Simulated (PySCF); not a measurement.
# C₅H₁₀NOP: a tour of settings, part 3 of 3

PySCF 2.14.0. Atoms count from 0. Earlier steps stand in the parts before.

## Step 5: Spin-spin couplings: X3LYP/def2-SVPD in benzene

What the job is given:

```
{"job": {"kind": "j", "xc": "X3LYP", "basis": "def2-SVPD", "solvent": "benzene"}, "charge": 0, "multiplicity": 1}
N      2.400389    -0.849972     0.805183
P      0.732484    -0.719698     1.082723
C     -0.007755    -1.265207    -0.549643
C     -1.434087    -0.733220    -0.691229
C     -1.434563     0.777460    -0.763824
O     -1.820431     1.379487    -1.733920
C     -0.889769     1.471437     0.463770
C      0.573395     1.092779     0.696145
H      2.815558    -1.682332     1.201101
H      2.698310    -0.734259    -0.158162
H      0.614738    -0.905218    -1.377311
H     -0.019197    -2.358404    -0.584502
H     -2.022024    -1.045401     0.175140
H     -1.900188    -1.129716    -1.596671
H     -0.986905     2.551496     0.330408
H     -1.482586     1.168543     1.330787
H      0.974972     1.655604     1.541845
H      1.178900     1.332939    -0.183497
```

With the program's defaults for keys left out, this is: X3LYP/def2-SVPD indirect spin-spin coupling, non-relativistic, IEF-PCM benzene.

Standard output:

```text
coarse grid: 15408 points
cycle   1  E = -667.1417402685  dE =  1.046e+00  |g| = 8.603e-01  |ddm| = 6.538e+00
cycle   2  E = -666.7490391534  dE =  3.927e-01  |g| = 1.652e+00  |ddm| = 3.677e+00
cycle   3  E = -667.2871251162  dE = -5.381e-01  |g| = 2.225e-01  |ddm| = 2.335e+00
cycle   4  E = -667.2978237522  dE = -1.070e-02  |g| = 6.826e-02  |ddm| = 4.026e-01
cycle   5  E = -667.2988717565  dE = -1.048e-03  |g| = 1.331e-02  |ddm| = 1.393e-01
cycle   6  E = -667.2989126483  dE = -4.089e-05  |g| = 4.625e-03  |ddm| = 3.473e-02
cycle   7  E = -667.2989170242  dE = -4.376e-06  |g| = 1.282e-03  |ddm| = 1.123e-02
final grid: 143888 points
cycle   8  E = -667.3984256633  dE = -6.192e-05  |g| = 6.971e-03  |ddm| = 1.617e-01
cycle   9  E = -667.3984068600  dE =  1.880e-05  |g| = 1.167e-02  |ddm| = 2.783e-02
cycle  10  E = -667.3984367691  dE = -2.991e-05  |g| = 2.040e-03  |ddm| = 1.502e-02
cycle  11  E = -667.3984375609  dE = -7.918e-07  |g| = 2.726e-04  |ddm| = 2.766e-03
cycle  12  E = -667.3984375769  dE = -1.604e-08  |g| = 8.388e-05  |ddm| = 8.392e-04
cycle  13  E = -667.3984375786  dE = -1.675e-09  |g| = 2.684e-05  |ddm| = 2.268e-04
cycle  14  E = -667.3984375788  dE = -1.801e-10  |g| = 4.677e-06  |ddm| = 6.578e-05
converged SCF energy = -667.3984375788

Indirect spin-spin couplings (Hz)
  i      j    bonds     total        FC       PSO       DSO        SD
  0 N    1 P    1     48.713    46.304     4.461    -0.086    -1.966
  0 N    2 C    2     -1.506    -1.707     0.209    -0.001    -0.007
  0 N    3 C    3     -1.077    -1.142     0.033     0.028     0.004
  0 N    4 C    4      0.341     0.327    -0.003     0.015     0.003
  0 N    5 O    5      0.153     0.146     0.015    -0.012     0.004
  0 N    6 C    3     -5.905    -5.944     0.009     0.026     0.004
  0 N    7 C    2     -6.751    -6.851     0.100    -0.013     0.013
  0 N    8 H    1    -95.395   -92.411    -2.492    -0.332    -0.160
  0 N    9 H    1    -87.808   -84.825    -2.491    -0.359    -0.134
  0 N   10 H    3     -2.426    -2.413     0.013    -0.064     0.038
  0 N   11 H    3      0.377     0.324     0.025     0.039    -0.012
  0 N   12 H    4      0.164     0.075    -0.038     0.134    -0.007
  0 N   14 H    4     -1.000    -1.043    -0.070     0.110     0.003
  0 N   15 H    4      0.157     0.074    -0.042     0.127    -0.002
  0 N   16 H    3      0.194     0.210     0.019    -0.011    -0.024
  0 N   17 H    3     -3.686    -3.599    -0.008    -0.101     0.022
  1 P    2 C    1     -9.697   -12.684    -2.827     0.263     5.551
  1 P    3 C    2      8.007     8.395    -0.267     0.064    -0.185
  1 P    4 C    3      0.978     1.089    -0.141     0.071    -0.040
  1 P    5 O    4     -0.700    -0.793     0.091     0.054    -0.052
  1 P    6 C    2     10.466    10.837    -0.280     0.062    -0.153
  1 P    7 C    1      7.836     4.782    -2.775     0.265     5.565
  1 P    8 H    2     13.939    16.220    -1.958    -0.526     0.204
  1 P    9 H    2     -8.833    -6.830    -1.305    -0.547    -0.152
  1 P   10 H    2     -4.801    -4.256    -0.416    -0.022    -0.107
  1 P   11 H    2      5.044     5.602    -0.746    -0.018     0.206
  1 P   12 H    3      6.310     5.968     0.104     0.288    -0.050
  1 P   13 H    3     19.391    19.317     0.420    -0.496     0.150
  1 P   14 H    3     22.222    22.167     0.393    -0.501     0.163
  1 P   15 H    3      6.499     6.203     0.052     0.278    -0.034
  1 P   16 H    2      1.171     1.600    -0.634    -0.012     0.217
  1 P   17 H    2     -6.262    -5.544    -0.514    -0.028    -0.176
  2 C    3 C    1     70.827    70.736    -0.168     0.259         -
  2 C    4 C    2     -5.057    -4.862    -0.290     0.096         -
  2 C    5 O    3     -2.951    -2.982     0.007     0.024         -
  2 C    6 C    3     -0.950    -0.954    -0.025     0.029         -
  2 C    7 C    2      1.187     1.398    -0.267     0.056         -
  2 C    8 H    3     -1.062    -0.900     0.063    -0.224         -
  2 C    9 H    3      6.858     6.724    -0.115     0.249         -
  2 C   10 H    1    167.639   165.787     0.765     1.087         -
  2 C   11 H    1    173.067   171.250     0.820     0.997         -
  2 C   12 H    2     -8.579    -8.735     0.122     0.034         -
  2 C   13 H    2     -5.994    -6.111     0.141    -0.025         -
  2 C   14 H    4     -0.853    -0.764     0.215    -0.304         -
  2 C   15 H    4     -0.494    -0.479     0.051    -0.066         -
  2 C   16 H    3     10.118    10.352     0.158    -0.391         -
  2 C   17 H    3      4.589     4.551    -0.170     0.208         -
  3 C    4 C    1     93.811    95.296    -1.800     0.315         -
  3 C    5 O    2     -6.397    -7.876     1.455     0.024         -
  3 C    6 C    2     22.201    22.414    -0.254     0.041         -
  3 C    7 C    3     -0.974    -0.979    -0.025     0.029         -
  3 C    8 H    4     -0.492    -0.331     0.151    -0.312         -
  3 C    9 H    4     -0.457    -0.394     0.080    -0.143         -
  3 C   10 H    2     -5.160    -5.248     0.056     0.033         -
  3 C   11 H    2     -6.118    -6.228     0.114    -0.005         -
  3 C   12 H    1    163.280   161.436     0.791     1.052         -
  3 C   13 H    1    175.388   173.762     0.628     0.998         -
  3 C   14 H    3      4.742     4.866     0.263    -0.387         -
  3 C   15 H    3      0.194     0.135    -0.082     0.142         -
  3 C   16 H    4     -0.984    -0.874     0.216    -0.326         -
  3 C   17 H    4     -0.238    -0.238     0.036    -0.036         -
  4 C    5 O    1      4.823   -13.015    17.934    -0.096         -
  4 C    6 C    1     93.742    95.244    -1.818     0.315         -
  4 C    7 C    2     -5.117    -4.918    -0.295     0.096         -
  4 C   10 H    3      2.842     2.641    -0.125     0.326         -
  4 C   11 H    3     10.463    10.512     0.222    -0.271         -
  4 C   12 H    2     -8.229    -8.162    -0.262     0.195         -
  4 C   13 H    2     -8.292    -7.949    -0.433     0.091         -
  4 C   14 H    2     -8.448    -8.102    -0.437     0.091         -
  4 C   15 H    2     -8.280    -8.218    -0.259     0.196         -
  4 C   16 H    3     10.755    10.805     0.222    -0.271         -
  4 C   17 H    3      2.768     2.572    -0.122     0.318         -
  5 O    6 C    2     -6.268    -7.765     1.473     0.024         -
  5 O    7 C    3     -2.890    -2.934     0.020     0.024         -
  5 O   11 H    4     -0.350    -0.406    -0.127     0.183         -
  5 O   12 H    3     -4.195    -4.702     0.273     0.234         -
  5 O   13 H    3     -2.526    -3.075     0.566    -0.017         -
  5 O   14 H    3     -2.542    -3.097     0.571    -0.016         -
  5 O   15 H    3     -4.252    -4.754     0.269     0.232         -
  5 O   16 H    4     -0.357    -0.416    -0.124     0.183         -
  6 C    7 C    1     71.514    71.395    -0.142     0.262         -
  6 C    8 H    4      0.949     1.117     0.217    -0.385         -
  6 C   10 H    4     -0.212    -0.213     0.033    -0.032         -
  6 C   11 H    4     -1.022    -0.913     0.216    -0.325         -
  6 C   12 H    3      0.201     0.144    -0.086     0.143         -
  6 C   13 H    3      4.896     5.022     0.262    -0.387         -
  6 C   14 H    1    175.091   173.459     0.633     0.999         -
  6 C   15 H    1    162.973   161.122     0.797     1.054         -
  6 C   16 H    2     -5.995    -6.103     0.115    -0.007         -
  6 C   17 H    2     -4.796    -4.883     0.059     0.028         -
  7 C    8 H    3     10.950    11.173     0.286    -0.509         -
  7 C    9 H    3      0.719     0.678    -0.025     0.066         -
  7 C   10 H    3      3.929     3.886    -0.166     0.210         -
  7 C   11 H    3     10.330    10.557     0.162    -0.388         -
  7 C   12 H    4     -0.483    -0.472     0.050    -0.061         -
  7 C   13 H    4     -0.899    -0.813     0.218    -0.303         -
  7 C   14 H    2     -5.900    -6.023     0.141    -0.018         -
  7 C   15 H    2     -8.459    -8.608     0.110     0.039         -
  7 C   16 H    1    175.692   173.910     0.766     1.016         -
  7 C   17 H    1    169.137   167.307     0.726     1.104         -
  8 H    9 H    2     -8.699    -8.797     4.462    -4.364         -
  8 H   10 H    4     -0.430    -0.162     0.702    -0.971         -
  8 H   11 H    4     -0.177    -0.084     0.034    -0.127         -
  8 H   12 H    5     -0.540    -0.021     0.565    -1.085         -
  8 H   13 H    5     -0.476    -0.080     0.740    -1.136         -
  8 H   15 H    5     -0.670    -0.055     0.717    -1.332         -
  8 H   16 H    4     -0.970    -0.419     0.948    -1.499         -
  8 H   17 H    4     -0.553    -0.026     1.283    -1.810         -
  9 H   10 H    4      0.963     0.053    -1.729     2.640         -
  9 H   11 H    4     -0.203    -0.221     0.045    -0.027         -
  9 H   12 H    5     -0.526    -0.040     0.696    -1.182         -
  9 H   13 H    5     -0.205    -0.016     0.464    -0.653         -
  9 H   14 H    5     -0.301    -0.051     0.575    -0.825         -
  9 H   15 H    5     -0.467     0.063     0.771    -1.302         -
  9 H   16 H    4     -0.403    -0.154     0.589    -0.838         -
  9 H   17 H    4      0.779     0.084    -1.250     1.945         -
 10 H   11 H    2    -12.012   -12.057     1.658    -1.613         -
 10 H   12 H    3     11.356    11.999     1.790    -2.433         -
 10 H   13 H    3      2.616     2.516     0.205    -0.106         -
 10 H   15 H    5     -0.449    -0.071     0.903    -1.281         -
 10 H   16 H    4     -0.588    -0.133     0.828    -1.284         -
 10 H   17 H    4      0.616    -0.109    -1.367     2.091         -
 11 H   12 H    3      3.222     3.081     0.262    -0.121         -
 11 H   13 H    3      4.657     4.491     0.127     0.039         -
 11 H   14 H    5     -0.307     0.199     1.163    -1.669         -
 11 H   15 H    5     -0.195     0.159     0.731    -1.086         -
 11 H   16 H    4      1.621     2.424     1.105    -1.909         -
 11 H   17 H    4     -0.602    -0.145     0.816    -1.273         -
 12 H   13 H    2    -12.501   -12.279     1.650    -1.872         -
 12 H   15 H    4      1.780     1.171    -1.218     1.827         -
 12 H   16 H    5     -0.210     0.145     0.725    -1.080         -
 12 H   17 H    5     -0.442    -0.061     0.900    -1.281         -
 13 H   14 H    4      1.930     2.420     1.249    -1.740         -
 13 H   16 H    5     -0.360     0.147     1.165    -1.672         -
 14 H   15 H    2    -12.461   -12.244     1.645    -1.862         -
 14 H   16 H    3      4.549     4.388     0.142     0.019         -
 14 H   17 H    3      2.590     2.487     0.205    -0.102         -
 15 H   16 H    3      3.322     3.177     0.251    -0.107         -
 15 H   17 H    3     11.398    12.039     1.790    -2.431         -
 16 H   17 H    2    -12.488   -12.547     1.625    -1.565         -
```

Run time: 3.1 min. Hardware: 1 thread, shared host.

The basis is not made for couplings: without tight functions at the nuclei these values are rough.

Key values: J(C2,H10) 171.4 Hz, J(C3,H12) 169.2 Hz, J(C3,C4) 93.8 Hz (means over like pairs).

## Step 6: Run by run: spin-spin couplings

Couplings (Hz), each a mean over the pairs like the one named, with basis size and wall time:

| run | C2–H10 | C3–H12 | C3–C4 | N0–H8 | C2–C3 | N0–P1 | C3–C6 | functions | time |
| --- | --- | --- | --- | --- | --- | --- | --- | --- | --- |
| revPBE/def2-SVP | 163.8 | 159.5 | 87.2 | -84.8 | 64.3 | 54.6 | 27.2 | 166 | 1.8 min |
| X3LYP/def2-SVPD in benzene | 171.4 | 169.2 | 93.8 | -91.6 | 71.2 | 48.7 | 22.2 | 247 | 3.1 min |

## Step 7: Summary of results

What follows sums up all 3 parts.

| quantity | value |
| --- | --- |
| 13C shifts against TMS (PBE0/pcSseg-1, means over atoms taken as alike) | 214.7, 42.3, 41.6 ppm |
| 1H shifts against TMS (PBE0/pcSseg-1, means over atoms taken as alike) | 2.47, 1.90, 0.94 ppm |
| 15N shifts against NH3 (PBE0/pcSseg-1) | 35.3 ppm |
| 31P shifts against H3PO4 (PBE0/pcSseg-1) | -14.0 ppm |
| 17O shifts against H2O (PBE0/pcSseg-1) | 684.8 ppm |
| surface potential, least and greatest | -1.71 V and 1.69 V |
| lowest singlet (PBE0/def2-SVPD) | 4.32 eV (287 nm), f = 0.000 |
| brightest single state of those computed | state 4, 6.20 eV, f = 0.070 |
| lowest triplet | 3.71 eV |
| largest coupling of the table (revPBE/def2-SVP) | 1J(C,H) C2–H10, 163.8 Hz |
| range of J(C2,H10), mean over like pairs | 163.8 to 171.4 Hz |

What this shows: Single values in the summary come from the first run of each kind that ended normally (PBE0/pcSseg-1; PBE0/def2-SVPD; revPBE/def2-SVP), which need not be the best level. The most deshielded carbon is C4 (ketone carbonyl carbon), at 214.7 ppm: low-lying n→π* states of the double bond to the heteroatom give a large paramagnetic term (-276 ppm). H12, H13, H14, H15 (mean) (hydrogen on an sp3 CH2 α to a carbonyl) lies farthest downfield among hydrogen, at 2.47 ppm; α to C=O. At PBE0/pcSseg-1: Shielding is most anisotropic at O5 (span 1247 ppm, paramagnetic term -745 ppm). At PBE0/pcSseg-1, counted by nearest atom on the grid, the HOMO lies on P1 64 %; C2 8 %, the LUMO on C4 42 %; O5 29 %. The lowest singlet, at 4.32 eV, is HOMO−1→LUMO 0.95 and is dark; of the 6 states computed, the strongest absorption comes from state 4 at 6.20 eV. The lowest triplet lies 0.60 eV below the lowest singlet (triplets in Tamm-Dancoff, singlets in full TDDFT). Of the pairs tabulated at revPBE/def2-SVP, C2–H10 (mean over like pairs) couples most strongly (163.8 Hz; Fermi contact 162.1 Hz). Couplings across rotatable bonds belong to this one conformer; where others are populated, the observed values are averages. The coupling C2–H10, as a mean over pairs of its kind, runs from 163.8 Hz (revPBE/def2-SVP) to 171.4 Hz (X3LYP/def2-SVPD in benzene). Couplings from bases without tight functions are rough.
